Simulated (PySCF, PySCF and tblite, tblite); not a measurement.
# C₃H₈BClO₂: a path driven as rotation about a bond, and NMR exchange

Aim: the barrier and rate of rotation about a bond in C₃H₈BClO₂ (`CCCOB(O)Cl`), and what it does to NMR lines.

Programs: PySCF 2.14.0 with density-fitted response routines of our own, and tblite 0.8.0. All values are computed, except where a source is named. Atoms count from 0 throughout.

### 1 The starting structure

15 atoms, charge 0, multiplicity 1; geometry from: force field or distance geometry start.

Bonds of the start (Å): B4–Cl6 1.84, B4–O5 1.45, C0–C1 1.52, C0–H7 1.11, C0–H8 1.11, C0–H9 1.11, C1–C2 1.55, C1–H10 1.11, C1–H11 1.10, C2–H12 1.13, C2–H13 1.11, C2–O3 1.41, O3–B4 1.48, O5–H14 0.99.

### 2 GFN2-xTB relaxation, start minimum

What the job is given:

```
{"job": {"xc": "GFN2-xTB", "basis": "xTB", "kind": "relax"}, "charge": 0, "multiplicity": 1}
C     -2.406300     0.025500     0.224400
C     -1.104400     0.429300    -0.449300
C      0.110000    -0.162900     0.308500
O      1.281900     0.246400    -0.361400
B      2.438300    -0.326200     0.371900
O      3.071100     0.435500     1.433800
Cl     3.117600    -1.965900    -0.127400
H     -3.257600     0.472800    -0.335200
H     -2.444300     0.403200     1.270400
H     -2.531100    -1.078000     0.235600
H     -1.023500     1.531800    -0.457800
H     -1.101500     0.054400    -1.487300
H      0.076400     0.224400     1.364300
H      0.006700    -1.272400     0.306000
H      3.762400     0.990100     0.982300
```

Command:

```console
> OMP_NUM_THREADS=1 python ens_run.py task.json out
```

This one command runs the whole study; its stages follow in the order run.

What it wrote:

```text
step      E/eV     max force
  0    -666.21479    3.508
  1    -666.61546    2.273
  2    -666.82280    1.685
  3    -666.86880    0.616
  4    -666.89226    0.465
  5    -666.91081    0.346
  6    -666.92173    0.376
  7    -666.95059    0.573
  8    -666.96767    0.448
  9    -666.97950    0.198
 10    -666.98423    0.193
 11    -666.98814    0.199
 12    -666.99142    0.173
 13    -666.99494    0.174
 14    -666.99940    0.224
 15    -667.00642    0.315
 16    -667.02087    0.658
 17    -667.03102    1.374
 18    -667.06872    0.899
 19    -667.14288    0.701
 20    -667.26467    1.486
 21    -667.35630    0.791
 22    -667.44014    1.020
 23    -667.41929    2.630
 24    -667.52056    0.701
 25    -667.54954    0.561
 26    -667.58643    0.575
 27    -667.59788    0.345
 28    -667.60951    0.328
 29    -667.62449    0.356
 30    -667.63700    0.386
 31    -667.65139    0.416
 32    -667.66593    0.401
 33    -667.68221    0.356
 34    -667.70087    0.289
 35    -667.71633    0.282
 36    -667.72707    0.236
 37    -667.73437    0.259
 38    -667.73995    0.217
 39    -667.74321    0.116
 40    -667.74475    0.088
 41    -667.74556    0.081
 42    -667.74664    0.072
 43    -667.74791    0.090
 44    -667.74913    0.087
 45    -667.75006    0.088
 46    -667.75091    0.079
 47    -667.75191    0.071
 48    -667.75302    0.095
 49    -667.75414    0.090
 50    -667.75526    0.087
 51    -667.75637    0.087
 52    -667.75730    0.064
 53    -667.75795    0.061
 54    -667.75845    0.056
 55    -667.75908    0.082
 56    -667.75999    0.088
 57    -667.76116    0.083
 58    -667.76238    0.086
 59    -667.76361    0.107
 60    -667.76515    0.133
 61    -667.76720    0.138
 62    -667.76921    0.089
 63    -667.77050    0.106
 64    -667.77124    0.070
 65    -667.77210    0.084
 66    -667.77366    0.118
 67    -667.77624    0.124
 68    -667.77833    0.081
 69    -667.77955    0.085
 70    -667.78025    0.070
 71    -667.78088    0.066
 72    -667.78146    0.059
 73    -667.78212    0.065
 74    -667.78266    0.064
 75    -667.78338    0.071
 76    -667.78415    0.082
 77    -667.78510    0.085
 78    -667.78643    0.099
 79    -667.78836    0.098
 80    -667.79052    0.116
 81    -667.79257    0.130
 82    -667.79459    0.127
 83    -667.79676    0.130
 84    -667.79863    0.146
 85    -667.80078    0.105
 86    -667.80239    0.094
 87    -667.80350    0.095
 88    -667.80519    0.098
 89    -667.80688    0.087
 90    -667.80794    0.064
 91    -667.80831    0.049
 92    -667.80851    0.034
 93    -667.80867    0.023
 94    -667.80879    0.018
 95    -667.80885    0.018
 96    -667.80889    0.014
 97    -667.80892    0.012
 98    -667.80895    0.014
 99    -667.80898    0.011
100    -667.80900    0.010
101    -667.80902    0.012
102    -667.80903    0.010
103    -667.80906    0.014
104    -667.80911    0.019
105    -667.80919    0.023
106    -667.80932    0.030
107    -667.80950    0.036
108    -667.80974    0.040
109    -667.81008    0.048
110    -667.81055    0.056
111    -667.81118    0.062
112    -667.81193    0.066
113    -667.81286    0.080
114    -667.81413    0.098
115    -667.81559    0.108
116    -667.80947    0.319
117    -667.81706    0.102
118    -667.81722    0.049
119    -667.81812    0.039
120    -667.81842    0.053
121    -667.81864    0.045
122    -667.81891    0.046
123    -667.81910    0.034
124    -667.81925    0.045
125    -667.81949    0.032
126    -667.81963    0.025
127    -667.81975    0.022
128    -667.81983    0.015
129    -667.81987    0.015
130    -667.81990    0.014
131    -667.81993    0.014
132    -667.81994    0.010
133    -667.81996    0.010
134    -667.81997    0.007
135    -667.81998    0.008
136    -667.81999    0.008
137    -667.82000    0.009
138    -667.82001    0.012
139    -667.82004    0.013
140    -667.82006    0.011
141    -667.82008    0.010
142    -667.82009    0.011
143    -667.82010    0.011
144    -667.82012    0.011
145    -667.82014    0.010
146    -667.82016    0.008
147    -667.82017    0.007
148    -667.82018    0.008
149    -667.82018    0.007
150    -667.82019    0.007
151    -667.82020    0.006
152    -667.82020    0.006
153    -667.82021    0.005
154    -667.82021    0.004
155    -667.82021    0.004
156    -667.82022    0.003
157    -667.82022    0.004
158    -667.82022    0.002
```

Gain 1.605 eV; displacement 0.83 Å root mean square.

### 3 Relaxed scan, rotation

What the job is given:

```
{"job": {"xc": "GFN2-xTB", "basis": "xTB", "coordinate": [["t", [5, 4, 3, 2], 0.5], ["t", [6, 4, 3, 2], 0.5]], "kind": "drive"}, "charge": 0, "multiplicity": 1}
C     -2.325268    -0.120191    -0.156152
C     -0.905539     0.430888    -0.147152
C     -0.093633    -0.147319     1.010600
O      1.203803     0.424019     1.064121
B      2.267853     0.014255     0.385263
O      3.419083     0.686756     0.508219
Cl     2.204551    -1.426081    -0.669860
H     -2.886046     0.300093    -0.986604
H     -2.839021     0.130181     0.769031
H     -2.313657    -1.202410    -0.261488
H     -0.923384     1.517961    -0.052250
H     -0.403298     0.182354    -1.084244
H     -0.565934     0.093745     1.967367
H     -0.021265    -1.236324     0.908540
H      4.177341     0.360062     0.023474
```

What it wrote:

```text
point  coordinate     E/eV
  0    101.900     -667.79858
  1    116.600     -667.73633
  2    131.400     -667.64060
  3    146.400     -667.53141
  4    161.700     -667.44035
  5    177.200     -667.40317
  6    192.600     -667.41420
  7    208.100     -667.48347
  8    223.300     -667.58834
  9    238.200     -667.69799
 10    252.800     -667.77656
 11    267.400     -667.81916
```

The highest point is number 5, 9.1 kcal/mol above the first.

### 4 Nudged elastic band, leg 1

Changed since step 3:

```diff
@@ -1,2 +1,2 @@
-{"job": {"xc": "GFN2-xTB", "basis": "xTB", "coordinate": [["t", [5, 4, 3, 2], 0.5], ["t", [6, 4, 3, 2], 0.5]], "kind": "drive"}, "charge": 0, "multiplicity": 1}
+{"job": {"xc": "GFN2-xTB", "basis": "xTB", "kind": "neb"}, "charge": 0, "multiplicity": 1}
 C     -2.325268    -0.120191    -0.156152
```

What it wrote:

```text
image   E - E0 / eV
  0       0.0000
  1       0.1274
  2       0.4182
  3       0.0903
  4       0.0086
  5      -0.0137
  6      -0.0278
```

The highest point is number 2, 9.6 kcal/mol above the first.

### 5 Saddle search, leg 1

What the job is given:

```
{"job": {"xc": "GFN2-xTB", "basis": "xTB", "kind": "saddle"}, "charge": 0, "multiplicity": 1}
C     -2.464692    -0.187100    -0.124993
C     -1.110521     0.385445    -0.526456
C     -0.042953     0.012284     0.500378
O      1.226448     0.515264     0.128493
B      2.453617     0.039282    -0.010737
O      3.368448     0.114124     0.964142
Cl     2.973706    -0.591471    -1.600919
H     -3.229142     0.114990    -0.835468
H     -2.752484     0.167897     0.861954
H     -2.428552    -1.273772    -0.099805
H     -1.167759     1.472470    -0.596512
H     -0.815094     0.000218    -1.503811
H     -0.293465     0.442487     1.478199
H      0.010457    -1.077385     0.602123
H      4.271986    -0.134733     0.763414
```

What it wrote:

```text
step      E/eV     max force
  0    -667.40198   0.0198
  1    -667.40404   0.0412
  2    -667.40545   0.0942
  3    -667.40480   0.0260
  4    -667.40574   0.0317
  5    -667.40682   0.0421
  6    -667.40820   0.0295
  7    -667.41050   0.0773
  8    -667.40909   0.0147
  9    -667.41052   0.0276
 10    -667.41208   0.0333
 11    -667.41377   0.0214
 12    -667.41637   0.0533
 13    -667.41482   0.0136
 14    -667.41636   0.0203
 15    -667.41789   0.0233
 16    -667.41953   0.0160
 17    -667.42198   0.0359
 18    -667.42439   0.0420
 19    -667.42692   0.0425
 20    -667.42983   0.0433
 21    -667.43274   0.0261
 22    -667.43652   0.0689
 23    -667.43433   0.0163
 24    -667.43660   0.0259
 25    -667.43866   0.0289
 26    -667.44088   0.0177
 27    -667.44383   0.0451
 28    -667.44203   0.0149
 29    -667.44368   0.0187
 30    -667.44523   0.0194
 31    -667.44680   0.0136
 32    -667.44886   0.0290
 33    -667.45073   0.0300
 34    -667.45252   0.0300
 35    -667.45466   0.0522
 36    -667.45659   0.0320
 37    -667.45836   0.0760
 38    -667.45749   0.0105
 39    -667.45851   0.0226
 40    -667.45936   0.0277
 41    -667.46005   0.0153
 42    -667.46055   0.0447
 43    -667.46034   0.0054
 44    -667.46061   0.0139
 45    -667.46077   0.0169
 46    -667.46081   0.0035
lowest wavenumbers (cm-1): -123.8 43.7 68.7 115.9 224.3 243.2
```

Point group C1; 1 imaginary mode, 124i cm⁻¹, carried by O3, Cl6, O5. It was not shown to link both ends.

### 6 Saddle search, leg 1

What the job is given:

```
{"job": {"xc": "GFN2-xTB", "basis": "xTB", "kind": "saddle"}, "charge": 0, "multiplicity": 1}
C     -2.462360    -0.190560    -0.135495
C     -1.107042     0.396114    -0.507626
C     -0.044408     0.007024     0.518554
O      1.221269     0.517427     0.142922
B      2.445563     0.040128    -0.015130
O      3.374469     0.107367     0.945889
Cl     2.937283    -0.590674    -1.616967
H     -3.218813     0.128776    -0.846474
H     -2.758104     0.137063     0.858435
H     -2.424766    -1.277235    -0.141024
H     -1.165873     1.484384    -0.553353
H     -0.796476     0.036247    -1.490292
H     -0.289850     0.423314     1.503583
H      0.012359    -1.083823     0.604543
H      4.276749    -0.135553     0.732432
```

What it wrote:

```text
step      E/eV     max force
  0    -667.40317   0.0895
  1    -667.40404   0.0519
  2    -667.40513   0.0918
  3    -667.40687   0.1411
  4    -667.40943   0.1399
  5    -667.41228   0.1884
  6    -667.41775   0.0993
  7    -667.42215   0.1716
  8    -667.41972   0.0362
  9    -667.42279   0.0512
 10    -667.42588   0.0574
 11    -667.42902   0.0332
 12    -667.43350   0.0930
 13    -667.43095   0.0163
 14    -667.43361   0.0336
 15    -667.43591   0.0375
 16    -667.43856   0.0224
 17    -667.44206   0.0599
 18    -667.43994   0.0152
 19    -667.44192   0.0228
 20    -667.44373   0.0244
 21    -667.44562   0.0153
 22    -667.44807   0.0381
 23    -667.44654   0.0139
 24    -667.44791   0.0158
 25    -667.44920   0.0158
 26    -667.45048   0.0124
 27    -667.45210   0.0233
 28    -667.45359   0.0251
 29    -667.45499   0.0255
 30    -667.45622   0.0281
 31    -667.45730   0.0136
 32    -667.45849   0.0313
 33    -667.45782   0.0073
 34    -667.45849   0.0115
 35    -667.45907   0.0132
 36    -667.45958   0.0075
 37    -667.46013   0.0197
 38    -667.46052   0.0227
 39    -667.46074   0.0238
 40    -667.46080   0.0082
 41    -667.46081   0.0000
lowest wavenumbers (cm-1): -124.0 42.9 68.3 115.6 223.8 243.2
```

Point group C1; 1 imaginary mode, 124i cm⁻¹, carried by O3, Cl6, O5. It was not shown to link both ends.

### 7 Shieldings, start: CAM-B3LYP/pcSseg-1

What the job is given:

```
{"job": {"kind": "nmr", "xc": "CAM-B3LYP", "basis": "pcSseg-1", "pop": false}, "charge": 0, "multiplicity": 1}
C     -2.325268    -0.120191    -0.156152
C     -0.905539     0.430888    -0.147152
C     -0.093633    -0.147319     1.010600
O      1.203803     0.424019     1.064121
B      2.267853     0.014255     0.385263
O      3.419083     0.686756     0.508219
Cl     2.204551    -1.426081    -0.669860
H     -2.886046     0.300093    -0.986604
H     -2.839021     0.130181     0.769031
H     -2.313657    -1.202410    -0.261488
H     -0.923384     1.517961    -0.052250
H     -0.403298     0.182354    -1.084244
H     -0.565934     0.093745     1.967367
H     -0.021265    -1.236324     0.908540
H      4.177341     0.360062     0.023474
```

What it wrote:

```text
coarse grid: 13104 points
cycle   1  E = -754.4127642759  dE =  1.017e+00  |g| = 8.728e-01  |ddm| = 3.204e+00
cycle   2  E = -754.3690310409  dE =  4.373e-02  |g| = 1.053e+00  |ddm| = 1.040e+00
cycle   3  E = -754.5513296569  dE = -1.823e-01  |g| = 7.376e-02  |ddm| = 5.870e-01
cycle   4  E = -754.5522932382  dE = -9.636e-04  |g| = 3.368e-02  |ddm| = 7.865e-02
cycle   5  E = -754.5525180354  dE = -2.248e-04  |g| = 7.868e-03  |ddm| = 2.904e-02
cycle   6  E = -754.5525280099  dE = -9.974e-06  |g| = 3.724e-03  |ddm| = 6.571e-03
cycle   7  E = -754.5525302188  dE = -2.209e-06  |g| = 6.288e-04  |ddm| = 2.292e-03
final grid: 121976 points
cycle   8  E = -754.6214047951  dE = -3.963e-05  |g| = 3.953e-03  |ddm| = 1.563e-02
cycle   9  E = -754.6214056825  dE = -8.874e-07  |g| = 3.547e-03  |ddm| = 5.368e-03
cycle  10  E = -754.6214086415  dE = -2.959e-06  |g| = 2.987e-04  |ddm| = 2.499e-03
cycle  11  E = -754.6214086493  dE = -7.824e-09  |g| = 2.607e-04  |ddm| = 3.591e-04
cycle  12  E = -754.6214086607  dE = -1.137e-08  |g| = 2.223e-05  |ddm| = 1.477e-04
cycle  13  E = -754.6214086608  dE = -1.373e-10  |g| = 1.015e-05  |ddm| = 3.111e-05
converged SCF energy = -754.6214086608

GIAO shielding tensors (ppm)
atom      isotropic    diamagn.    paramagn.     s11        s22        s33       span
  0 C      174.188     245.290     -71.102    166.878    168.353    187.334     20.456
  1 C      155.896     248.617     -92.721    136.471    159.712    171.506     35.036
  2 C      111.141     245.825    -134.685     77.145     97.107    159.169     82.024
  3 O      201.551     394.680    -193.129     71.207    227.249    306.198    234.991
  4 B       77.044     195.332    -118.288     61.158     79.432     90.542     29.384
  5 O      207.152     383.591    -176.438    108.107    240.913    272.437    164.329
  6 Cl     897.697    1150.931    -253.234    746.069    922.866   1024.156    278.087
  7 H       30.553      28.296       2.257     26.060     27.756     37.842     11.782
  8 H       30.999      28.866       2.134     26.561     28.880     37.556     10.994
  9 H       30.972      29.882       1.090     26.298     29.793     36.826     10.527
 10 H       30.076      31.665      -1.590     25.548     29.865     34.814      9.267
 11 H       30.049      33.335      -3.286     25.121     30.760     34.268      9.147
 12 H       27.778      30.332      -2.554     22.834     28.481     32.020      9.186
 13 H       27.610      32.242      -4.632     23.618     28.355     30.858      7.240
 14 H       27.520      29.706      -2.187     21.135     24.864     36.561     15.426
```

Wall time 23 s (1 thread of AMD EPYC 7B13, shared host); peak memory 0.81 GiB.

In short: HOMO -10.07 eV, LUMO 2.29 eV; dipole 0.91 D.

### 8 Shieldings, saddle of leg 1: CAM-B3LYP/pcSseg-1

What the job is given:

```
{"job": {"kind": "nmr", "xc": "CAM-B3LYP", "basis": "pcSseg-1", "pop": false}, "charge": 0, "multiplicity": 1}
C     -2.328317    -0.241674    -0.260242
C     -0.870427     0.149487    -0.464307
C     -0.115818     0.184932     0.863854
O      1.224225     0.601495     0.707954
B      2.277483     0.189710     0.014940
O      3.190367    -0.650896     0.517709
Cl     2.597410     0.913306    -1.588025
H     -2.847138    -0.267441    -1.214644
H     -2.829814     0.475338     0.385320
H     -2.400219    -1.225391     0.197965
H     -0.808183     1.134139    -0.930950
H     -0.379883    -0.564977    -1.129525
H     -0.575886     0.907399     1.545102
H     -0.129318    -0.806798     1.335601
H      3.995518    -0.798631     0.019248
```

What it wrote:

```text
coarse grid: 13104 points
cycle   1  E = -754.3986040839  dE =  1.013e+00  |g| = 8.776e-01  |ddm| = 3.204e+00
cycle   2  E = -754.3616287514  dE =  3.698e-02  |g| = 1.040e+00  |ddm| = 1.032e+00
cycle   3  E = -754.5381234436  dE = -1.765e-01  |g| = 7.298e-02  |ddm| = 5.700e-01
cycle   4  E = -754.5390989126  dE = -9.755e-04  |g| = 3.190e-02  |ddm| = 8.046e-02
cycle   5  E = -754.5393097861  dE = -2.109e-04  |g| = 5.282e-03  |ddm| = 2.784e-02
cycle   6  E = -754.5393151601  dE = -5.374e-06  |g| = 2.632e-03  |ddm| = 5.539e-03
final grid: 121976 points
cycle   7  E = -754.6077910415  dE = -3.750e-05  |g| = 6.171e-03  |ddm| = 1.454e-02
cycle   8  E = -754.6077889158  dE =  2.126e-06  |g| = 7.336e-03  |ddm| = 7.766e-03
cycle   9  E = -754.6077984674  dE = -9.552e-06  |g| = 7.110e-04  |ddm| = 4.016e-03
cycle  10  E = -754.6077985619  dE = -9.444e-08  |g| = 1.772e-04  |ddm| = 5.767e-04
cycle  11  E = -754.6077985692  dE = -7.335e-09  |g| = 2.311e-05  |ddm| = 1.614e-04
cycle  12  E = -754.6077985693  dE = -1.498e-10  |g| = 9.864e-06  |ddm| = 3.350e-05
converged SCF energy = -754.6077985693

GIAO shielding tensors (ppm)
atom      isotropic    diamagn.    paramagn.     s11        s22        s33       span
  0 C      174.067     244.915     -70.848    166.421    168.350    187.431     21.010
  1 C      154.476     249.665     -95.189    140.175    157.775    165.479     25.304
  2 C      110.010     243.962    -133.952     73.553     97.798    158.678     85.125
  3 O      239.974     397.498    -157.524    177.611    220.487    321.823    144.213
  4 B       77.175     195.365    -118.190     62.971     81.961     86.593     23.622
  5 O      187.570     384.731    -197.160     72.568    233.529    256.614    184.047
  6 Cl     841.261    1149.902    -308.641    677.747    822.204   1023.831    346.084
  7 H       30.485      28.102       2.383     25.881     28.015     37.558     11.677
  8 H       30.995      28.891       2.103     26.605     28.944     37.436     10.830
  9 H       31.036      29.486       1.549     26.582     29.203     37.322     10.740
 10 H       29.669      32.177      -2.508     25.063     30.302     33.640      8.577
 11 H       30.124      33.455      -3.331     25.212     30.848     34.311      9.099
 12 H       27.584      30.101      -2.517     22.794     28.426     31.533      8.739
 13 H       27.469      31.092      -3.623     22.319     28.351     31.737      9.418
 14 H       26.977      29.463      -2.486     21.223     24.313     35.394     14.172
```

It took 27 s on 1 thread of AMD EPYC 7B13, shared host; peak memory 0.89 GiB.

Key values: HOMO -9.57 eV, LUMO 1.72 eV; dipole 1.62 D.

Orbitals, density, ELF and potential are computed afterwards from the orbital file.

Frontier orbitals at CAM-B3LYP/pcSseg-1, with the share of their density that lies nearest to each atom:

```csv
orbital,energy (eV),lies on
HOMO,-9.57,"O3 44 %; Cl6 28 %; C1, C2 about 6 % each"
LUMO,1.72,"B4 29 %; H11, H13 about 11 % each; O5 10 %"
```

ELF in a plane through or near 6 of the atoms.

Values, 10 rows by 14 columns:
```
0.00 0.00 0.00 0.00 0.00 0.00 0.00 0.00 0.00 0.00 0.00 0.00 0.00 0.00
0.00 0.00 0.00 0.03 0.14 0.07 0.00 0.00 0.00 0.00 0.00 0.00 0.00 0.00
0.00 0.00 0.01 0.52 0.78 0.60 0.02 0.04 0.01 0.02 0.21 0.00 0.00 0.00
0.00 0.00 0.01 0.47 0.76 0.50 0.01 0.95 0.27 0.74 1.00 0.38 0.00 0.00
0.00 0.00 0.15 0.14 0.24 0.22 0.02 0.98 0.62 0.74 0.98 0.26 0.00 0.00
0.00 0.00 0.75 0.86 0.85 0.28 0.07 0.37 0.32 0.70 0.45 0.03 0.00 0.00
0.00 0.00 0.05 0.81 0.74 0.05 0.19 0.99 0.03 0.58 0.19 0.01 0.00 0.00
0.00 0.00 0.00 0.36 0.25 0.00 0.35 0.99 0.10 0.01 0.01 0.00 0.00 0.00
0.00 0.00 0.00 0.00 0.00 0.00 0.01 0.05 0.00 0.00 0.00 0.00 0.00 0.00
0.00 0.00 0.00 0.00 0.00 0.00 0.00 0.00 0.00 0.00 0.00 0.00 0.00 0.00
```
The map spans 13.2 Å across and 8.8 Å up, centred on the molecule. Atoms in the plane (x, y in Å): C0 (2.3, 0.1), O5 (-3.2, -0.6), H7 (2.9, 1.1), H11 (0.4, 1.0), H13 (0.1, -1.5), H14 (-4.0, -0.1).

log10 of the density (e/Å³) in the same plane.

Ten even steps from ' ' (-4.0) to '@' (1.6):
```
                ....                                    
            ....::::..                                  
          ..::------::::..                              
        ..::--======----::........    ..                
        ::--==++++++====--::----::::::----::..          
        ::--==++****++==--========--======--::          
      ..::====++****++====++++++++==++**++==--..        
      ..::====++**++++====++####**++**####++--..        
      ::--++++++++++++====**######**######++--::        
    ..--==**********++++==++**######%%##**++--::        
    ..--++##%%@@##**++++++++********####**==--..        
      --==**##@@##**++++++****++++++****++==--..        
      ::--++**##**++====++####**====++++==--::..        
      ..--==++**++======++####++==--====--::..          
        ..--======------==++**++----::::::..            
          ..::::::::..::--====----::......              
                      ..::::::::..                      
                          ....                          
                                                        
                                                        
```
The map spans 13.2 Å across and 8.8 Å up, centred on the molecule. Atoms in the plane (x, y in Å): C0 (2.3, 0.1), O5 (-3.2, -0.6), H7 (2.9, 1.1), H11 (0.4, 1.0), H13 (0.1, -1.5), H14 (-4.0, -0.1).

On the surface of density 0.002 e/bohr³ the electrostatic potential runs from -1.17 V near O5 to 2.21 V near H14.

[end of part 1 of 2]
